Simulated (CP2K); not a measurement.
**CH7FSi2 (SMILES F[SiH2]C[SiH3]): GFN1-xTB**

Aim: the energy change on altering one bond length of CH7FSi2 at GFN1-xTB, from 2 runs. 

Program for the calculation: CP2K 2026.2.

4 further runs of the same task are left out: 3 that didn't finish, 1 set aside as unsound or not needed.

### Step 1. Starting point

CH7FSi2 has 11 atoms, charge 0, and is taken as a singlet. SMILES: `F[SiH2]C[SiH3]`. Geometry: relaxed at PBE0-D4/def2-TZVP. This is one conformer, not always the lowest.

Bond lengths: F1–Si2 1.604 Å, Si2–C3 1.854 Å, C3–Si4 1.877 Å, Si2–H5 1.484 Å, Si2–H6 1.484 Å, C3–H7 1.097 Å, C3–H8 1.095 Å, Si4–H9 1.485 Å, Si4–H10 1.488 Å, Si4–H11 1.487 Å. Some angles: F1–Si2–C3 109.3°, Si2–C3–Si4 115.3°, F1–Si2–H5 107.5°, F1–Si2–H6 107.1°, C3–Si2–H5 110.7°, C3–Si2–H6 112.0°, Si2–C3–H7 107.4°, Si2–C3–H8 109.5°, Si4–C3–H7 108.3°, Si4–C3–H8 109.0°.

### Step 2. A single-point energy at GFN1-xTB

Input file molecule.xyz:

```xyz
11

F     -1.629100     1.667400     0.202000
Si    -0.069200     1.498400     0.534400
C      0.349200    -0.305900     0.605500
Si    -0.157200    -1.306900    -0.899700
H      0.694000     2.172900    -0.545000
H      0.175700     2.177500     1.831400
H      1.437100    -0.385200     0.722600
H     -0.101300    -0.751100     1.498900
H     -1.636400    -1.388400    -0.995700
H      0.369900    -0.665700    -2.134100
H      0.392600    -2.686000    -0.812200
```

Input file qs.inp:

```
&GLOBAL
  PROJECT qs
  RUN_TYPE ENERGY
  PRINT_LEVEL MEDIUM
&END

&FORCE_EVAL
  METHOD QS
  &DFT
    CHARGE 0
    MULTIPLICITY 1
    &QS
      METHOD XTB
      EPS_DEFAULT 1.0E-10
      &XTB
        GFN_TYPE 1
        CHECK_ATOMIC_CHARGES F
      &END
    &END
    &POISSON
      PERIODIC NONE
      POISSON_SOLVER ANALYTIC
    &END
    &SCF
      SCF_GUESS ATOMIC
      EPS_SCF 1.0E-06
      MAX_SCF 150
      ADDED_MOS 4
      &DIAGONALIZATION
        ALGORITHM STANDARD
      &END
      &MIXING
        METHOD BROYDEN_MIXING
        ALPHA 0.3
        NBUFFER 8
      &END
      &SMEAR ON
        METHOD FERMI_DIRAC
        ELECTRONIC_TEMPERATURE [K] 300
      &END
    &END
    &PRINT
      &MOMENTS
        PERIODIC F
        REFERENCE COM
        MAX_MOMENT 1
      &END
      &MO ON
        ENERGIES T
        OCCUPATION_NUMBERS T
        NDIGITS 6
        &EACH
          QS_SCF 0
        &END
        ADD_LAST NUMERIC
      &END
      &HIRSHFELD OFF
      &END
    &END
  &END
  &SUBSYS
    &CELL
      ABC [angstrom] 15.1 16.9 16
      PERIODIC NONE
    &END
    &TOPOLOGY
      COORD_FILE_NAME molecule.xyz
      COORD_FILE_FORMAT XYZ
      &CENTER_COORDINATES
      &END
    &END
  &END
&END
```

Run with:

```bash
$ OMP_NUM_THREADS=1 cp2k.psmp -i qs.inp -o qs.out
```

Standard output:

```text
CP2K| version string:                                       CP2K version 2026.2
[...]
 GLOBAL| Method name                                                        CP2K
[...]
 GLOBAL| Run type                                                         ENERGY
[...]
                             - Atoms:                                         11
[...]
                             - Spherical basis functions:                     40
[...]
 Number of electrons:                                                         26
[...]
     1 NoMix/Diag. 0.30E+00    0.0     0.44023507       -14.7729719792 -1.48E+01
[...]
    65 Broy./Diag. 0.30E+00    0.0     0.00000032       -14.8287173991  4.70E-07
  *** SCF run converged in    65 steps ***
[...]
  Fermi energy:                                                -0.23259867234134
[...]
 TB_DIPOLE| Moment [Debye]          1.54685412      -0.28057763       0.83285155
 TB_DIPOLE| Derivative [a.u.]       0.00000000       0.00000000       0.00000000
[...]
 ENERGY| Total FORCE_EVAL ( QS ) energy [hartree]            -14.828717399092305
[...]
```

Wall time 0.44 s (1 thread of Arm Neoverse V1, shared host); peak memory 0.26 GiB.

### Step 3. The distorted shape

Input file molecule.xyz:

```xyz
11

F     -2.131182     3.832571     0.116680
Si    -0.571282     3.663571     0.449080
C      0.349200    -0.305900     0.605500
Si    -0.157200    -1.306900    -0.899700
H      0.191918     4.338071    -0.630320
H     -0.326382     4.342671     1.746080
H      1.437100    -0.385200     0.722600
H     -0.101300    -0.751100     1.498900
H     -1.636400    -1.388400    -0.995700
H      0.369900    -0.665700    -2.134100
H      0.392600    -2.686000    -0.812200
```

Input file mol.inp:

```
&GLOBAL
 PROJECT_NAME mol
 RUN_TYPE ENERGY
 PRINT_LEVEL MEDIUM
&END GLOBAL

&FORCE_EVAL
 METHOD Quickstep
 &DFT
  CHARGE 0
  MULTIPLICITY 1
  &QS
   METHOD XTB
   EPS_DEFAULT 1.0E-10
   &XTB
    GFN_TYPE 1
    CHECK_ATOMIC_CHARGES F
   &END XTB
  &END QS
  &POISSON
   PERIODIC NONE
   POISSON_SOLVER ANALYTIC
  &END POISSON
  ! self-consistent field
  &SCF
   SCF_GUESS ATOMIC
   EPS_SCF 1.0E-06
   MAX_SCF 40
   &OT ON
    MINIMIZER CG
    PRECONDITIONER FULL_SINGLE_INVERSE
   &END OT
   &OUTER_SCF
    EPS_SCF 1.0E-06
    MAX_SCF 10
   &END OUTER_SCF
  &END SCF
  &PRINT
   &MOMENTS
    PERIODIC F
    REFERENCE COM
    MAX_MOMENT 1
   &END MOMENTS
   &MO_CUBES
    NLUMO 3
    NHOMO -1
    WRITE_CUBE F
   &END MO_CUBES
   &HIRSHFELD OFF
   &END HIRSHFELD
  &END PRINT
 &END DFT
 ! atoms, cell and kinds
 &SUBSYS
  ! box in angstrom
  &CELL
   ABC [angstrom] 15.6 19 15.9
   PERIODIC NONE
  &END CELL
  &TOPOLOGY
   COORD_FILE_NAME molecule.xyz
   COORD_FILE_FORMAT XYZ
   &CENTER_COORDINATES
   &END CENTER_COORDINATES
  &END TOPOLOGY
 &END SUBSYS
&END FORCE_EVAL
```

Run with:

```bash
$ OMP_NUM_THREADS=1 cp2k.psmp -i mol.inp -o mol.out
```

Standard output:

```text
CP2K| version string:                                       CP2K version 2026.2
[...]
 GLOBAL| Method name                                                        CP2K
[...]
 GLOBAL| Run type                                                         ENERGY
[...]
                             - Atoms:                                         11
[...]
                             - Spherical basis functions:                     40
[...]
 Number of electrons:                                                         26
[...]
     1 OT CG       0.80E-01    0.0     0.13495011       -14.3799078572 -1.44E+01
[...]
    27 OT CG       0.97E-01    0.0     0.00000081       -14.6669831982 -7.99E-11
  *** SCF run converged in    27 steps ***
[...]
 TB_DIPOLE| Moment [Debye]          0.95159165       4.23817152       1.38949917
 TB_DIPOLE| Derivative [a.u.]       0.00000000       0.00000000       0.00000000
[...]
 ENERGY| Total FORCE_EVAL ( QS ) energy [hartree]            -14.666983198180477
[...]
```

It took 0.62 s on 1 thread of Arm Neoverse V1, shared host; peak memory 0.26 GiB.

### Step 4. Summary of results

At GFN1-xTB:

```
                                                          quantity         value
                                         first shape: total energy  -14.82872 Eh
            first shape: dipole moment (from atomic charges alone)        1.78 D
                                          first shape: HOMO energy     -11.86 eV
                                          first shape: LUMO energy      -5.43 eV
                                        first shape: HOMO–LUMO gap       6.43 eV
                                    first shape: dispersion energy  -9.44 kJ/mol
                                     distorted shape: total energy  -14.66698 Eh
        distorted shape: dipole moment (from atomic charges alone)        4.56 D
                                      distorted shape: HOMO energy     -10.02 eV
                                distorted shape: dispersion energy  -7.42 kJ/mol
energy change with the Si2–C3 bond stretched from 1.854 to 4.078 Å      4.401 eV
```

One bond (distorted shape) is far stretched, which a spin-restricted single reference describes badly. With the Si2–C3 bond stretched from 1.854 to 4.078 Å the energy rises by 4.40 eV (425 kJ/mol). The first shape isn't relaxed at this level, so the change isn't measured from a minimum. A restricted reference can't describe the breaking bond well at this length. The dipole (first shape) comes from point charges on the atoms alone, without atomic dipoles, so it is partial. The dipole (distorted shape) comes from point charges on the atoms alone, without atomic dipoles, so it is partial.
